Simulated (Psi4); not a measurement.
# AlI (iodoaluminum): CCSD(T)/def2-TZVPPD (core potential)

Aim: the energy change on altering one bond length of AlI (iodoaluminum) at CCSD(T)/def2-TZVPPD (core potential), from 2 runs. 

The results are computed with Psi4 1.11.

### Step 1. Starting point

The species is AlI (2 atoms), meant as a singlet with charge 0. As SMILES, `[Al][I]`. The bond length is the measured one.

Bond lengths: Al1–I2 2.537 Å.

### Step 2. The energy at CCSD(T)/def2-TZVPPD (core potential)

Contents of job.json:

```json
{
 "schema_name": "qcschema_input",
 "schema_version": 1,
 "molecule": {
  "schema_name": "qcschema_molecule",
  "schema_version": 2,
  "symbols": ["Al", "I"],
  "geometry": [0.0, 0.0, 0.0, 0.0, 0.0, 4.79442793],
  "molecular_charge": 0,
  "molecular_multiplicity": 1,
  "fix_symmetry": "c1",
  "fix_com": true,
  "fix_orientation": true
 },
 "driver": "energy",
 "model": {
  "method": "ccsd(t)",
  "basis": "def2-TZVPPD"
 },
 "keywords": {
  "puream": true,
  "e_convergence": 1e-09,
  "d_convergence": 1e-08,
  "scf_type": "pk",
  "num_frozen_docc": 9
 }
}
```

On the command line:

```
psi4 --qcschema job.json -n 1 --memory 1600MB
```

stdout:

```text
[...]
    !!!  WARNING: ECP capability is in beta. Please check occupations closely.  !!!
[...]
  Running in c1 symmetry.
[...]
  Nuclear repulsion =   67.787023758640586
[...]
  Multiplicity = 1
[...]
  Nalpha       = 19
  Nbeta        = 19
[...]
    Number of basis functions: 107
[...]
   @RHF iter   1:  -538.19686120633048   -2.50795e+00   8.22102e-03 DIIS/ADIIS
[...]
   @RHF iter  13:  -538.63840081454930   -4.20641e-12   3.92668e-09 DIIS
[...]
    Orbital Energies [Eh]
    ---------------------
    Doubly Occupied:
       1A    -58.526214     2A     -7.716394     3A     -5.565789
       4A     -5.563925     5A     -5.563925     6A     -4.936670
       7A     -3.244884     8A     -3.244691     9A     -3.244691
      10A     -2.260709    11A     -2.259324    12A     -2.259324
      13A     -2.257212    14A     -2.257212    15A     -0.877221
      16A     -0.481560    17A     -0.373086    18A     -0.373086
      19A     -0.317450
[...]
  @RHF Final Energy:  -538.63840081454930
   => Energetics <=
    Nuclear Repulsion Energy =             67.7870237586405864
    One-Electron Energy =                -990.2041096023206137
    Two-Electron Energy =                 383.7786850291308269
    Total Energy =                       -538.6384008145491862
[...]
 Multipole Moments:
 ------------------------------------------------------------------------------------
     Multipole            Electronic (a.u.)      Nuclear  (a.u.)        Total (a.u.)
 ------------------------------------------------------------------------------------
 L = 1.  Multiply by 2.5417464519 to convert [e a0] to [Debye]
 Dipole X            :         -0.0000004            0.0000000           -0.0000004
 Dipole Y            :          0.0000003            0.0000000            0.0000003
 Dipole Z            :       -120.5969828          119.8606983           -0.7362846
 Magnitude           :                                                    0.7362846
[...]
      * MP2 total energy                      = -539.187370907635682
[...]
      * CCSD total energy                     = -539.168761729933863
[...]
      * CCSD(T) total energy                  = -539.182065294789595
[...]
```

The result, in JSON:

```text
{
 "driver": "energy",
 "model": {
  "method": "ccsd(t)",
  "basis": "def2-TZVPPD"
 },
 "success": true,
 "return_result": -539.1820652947896,
 "properties": {
  "calcinfo_nbasis": 107,
  "calcinfo_nmo": 107,
  "calcinfo_nalpha": 19,
  "calcinfo_nbeta": 19,
  "calcinfo_natom": 2,
  "nuclear_repulsion_energy": 67.78702375864059,
  "return_energy": -539.1820652947896,
  "scf_one_electron_energy": -990.2041096023206,
  "scf_two_electron_energy": 383.7786850291308,
  "scf_dipole_moment": [-3.8587915406233746e-07, 3.036234561567784e-07, -0.7362845705400503],
  "scf_total_energy": -538.6384008145493,
  "scf_iterations": 13,
  "mp2_same_spin_correlation_energy": -0.192738991451598,
  "mp2_opposite_spin_correlation_energy": -0.3562311016337383,
  "mp2_singles_energy": -7.716409831837076e-27,
  "mp2_doubles_energy": -0.5489700930853363,
  "mp2_correlation_energy": -0.5489700930853363,
  "mp2_total_energy": -539.1873709076357,
  "ccsd_same_spin_correlation_energy": -0.16916320215251973,
  "ccsd_opposite_spin_correlation_energy": -0.3611977132310034,
  "ccsd_singles_energy": 0.0,
  "ccsd_doubles_energy": -0.5303609153835231,
  "ccsd_correlation_energy": -0.5303609153835227,
  "ccsd_total_energy": -539.1687617299339,
  "ccsd_iterations": 16,
  "ccsd_prt_pr_correlation_energy": -0.5436644802392862,
  "ccsd_prt_pr_total_energy": -539.1820652947896
 }
}
```

Run time: 73 s. Hardware: 1 thread of AMD EPYC 7R43 (Zen 3), shared host; peak memory 1.1 GiB.

### Step 3. The distorted shape

Contents of run_ase.py:

```python
import numpy as np
from ase.calculators.psi4 import Psi4
from ase import Atoms

atoms = Atoms(['Al', 'I'], positions=[
    [0.000000, 0.000000, -3.044498],
    [0.000000, 0.000000, 2.537102],
])
calc = Psi4(atoms=atoms, method='ccsd(t)', basis='def2-TZVPPD', memory='1600MB', num_threads=1, charge=0, multiplicity=1, label='calc', reference='rhf')
calc.psi4.set_options({'puream': True, 'e_convergence': 1e-09, 'd_convergence': 1e-08, 'scf_type': 'pk', 'num_frozen_docc': 9})
atoms.calc = calc

print(f'energy: {atoms.get_potential_energy():.6f} eV')
```

On the command line:

```
python run_ase.py
```

calc.dat:

```text
[...]
    !!!  WARNING: ECP capability is in beta. Please check occupations closely.  !!!
[...]
  Running in c1 symmetry.
[...]
  Nuclear repulsion =   30.812418207637599
[...]
  Multiplicity = 1
[...]
  Nalpha       = 19
  Nbeta        = 19
[...]
    Number of basis functions: 107
[...]
   @RHF iter   1:  -538.10776825806568   -2.94020e+00   8.12050e-03 ADIIS/DIIS
[...]
   @RHF iter  15:  -538.51320617245631   -2.97860e-11   6.51465e-09 DIIS
[...]
    Orbital Energies [Eh]
    ---------------------
    Doubly Occupied:
       1A    -58.699473     2A     -7.576432     3A     -5.425612
       4A     -5.424042     5A     -5.424042     6A     -5.106083
       7A     -3.411648     8A     -3.411648     9A     -3.411511
      10A     -2.119605    11A     -2.119030    12A     -2.119030
      13A     -2.117309    14A     -2.117309    15A     -0.716792
      16A     -0.542701    17A     -0.233887    18A     -0.233887
      19A     -0.231582
[...]
  @RHF Final Energy:  -538.51320617245631
   => Energetics <=
    Nuclear Repulsion Energy =             30.8124182076375988
    One-Electron Energy =                -917.7680014424347519
    Two-Electron Energy =                 348.4423770623408814
    Total Energy =                       -538.5132061724561936
[...]
 Multipole Moments:
 ------------------------------------------------------------------------------------
     Multipole            Electronic (a.u.)      Nuclear  (a.u.)        Total (a.u.)
 ------------------------------------------------------------------------------------
 L = 1.  Multiply by 2.5417464519 to convert [e a0] to [Debye]
 Dipole X            :          0.0000002            0.0000000            0.0000002
 Dipole Y            :         -0.0000003            0.0000000           -0.0000003
 Dipole Z            :         57.7378889          -66.8437628           -9.1058739
 Magnitude           :                                                    9.1058739
[...]
      * MP2 total energy                      = -539.046407820051854
[...]
      * CCSD total energy                     = -539.031523155842478
[...]
      * CCSD(T) total energy                  = -539.045345532781653
```

The script printed:

```text
energy: -14668.170982 eV
```

It took 92 s on 1 thread of AMD EPYC 7R43 (Zen 3), shared host; peak memory 1.1 GiB.

### Step 4. Summary of results

Level: CCSD(T)/def2-TZVPPD (core potential), 9 core orbitals frozen.

```
                                                          quantity          value
                                         first shape: total energy  -539.18207 Eh
                  first shape: HOMO energy (Hartree–Fock orbitals)       -8.64 eV
                  first shape: LUMO energy (Hartree–Fock orbitals)        0.58 eV
                first shape: HOMO–LUMO gap (Hartree–Fock orbitals)        9.22 eV
          first shape: correlation energy (9 core orbitals frozen)     -543.7 mEh
                                       first shape: (T) correction     -13.30 mEh
                                        first shape: T1 diagnostic          0.010
                                     distorted shape: total energy  -539.04535 Eh
              distorted shape: HOMO energy (Hartree–Fock orbitals)       -6.30 eV
              distorted shape: LUMO energy (Hartree–Fock orbitals)       -2.45 eV
            distorted shape: HOMO–LUMO gap (Hartree–Fock orbitals)        3.85 eV
      distorted shape: correlation energy (9 core orbitals frozen)     -532.1 mEh
                                   distorted shape: (T) correction     -13.82 mEh
                                    distorted shape: T1 diagnostic          0.045
energy change with the Al1–I2 bond stretched from 2.537 to 5.582 Å       3.720 eV
```

**Reading.** With the Al1–I2 bond stretched from 2.537 to 5.582 Å the energy rises by 3.72 eV (359 kJ/mol). The first shape isn't relaxed at this level, so the change isn't measured from a minimum. The triples (first shape) make up 2.4 % of the correlation energy. The T1 diagnostic (distorted shape) of 0.045 is above the customary mark for such species, so a single reference may not serve. The triples (distorted shape) make up 2.6 % of the correlation energy.
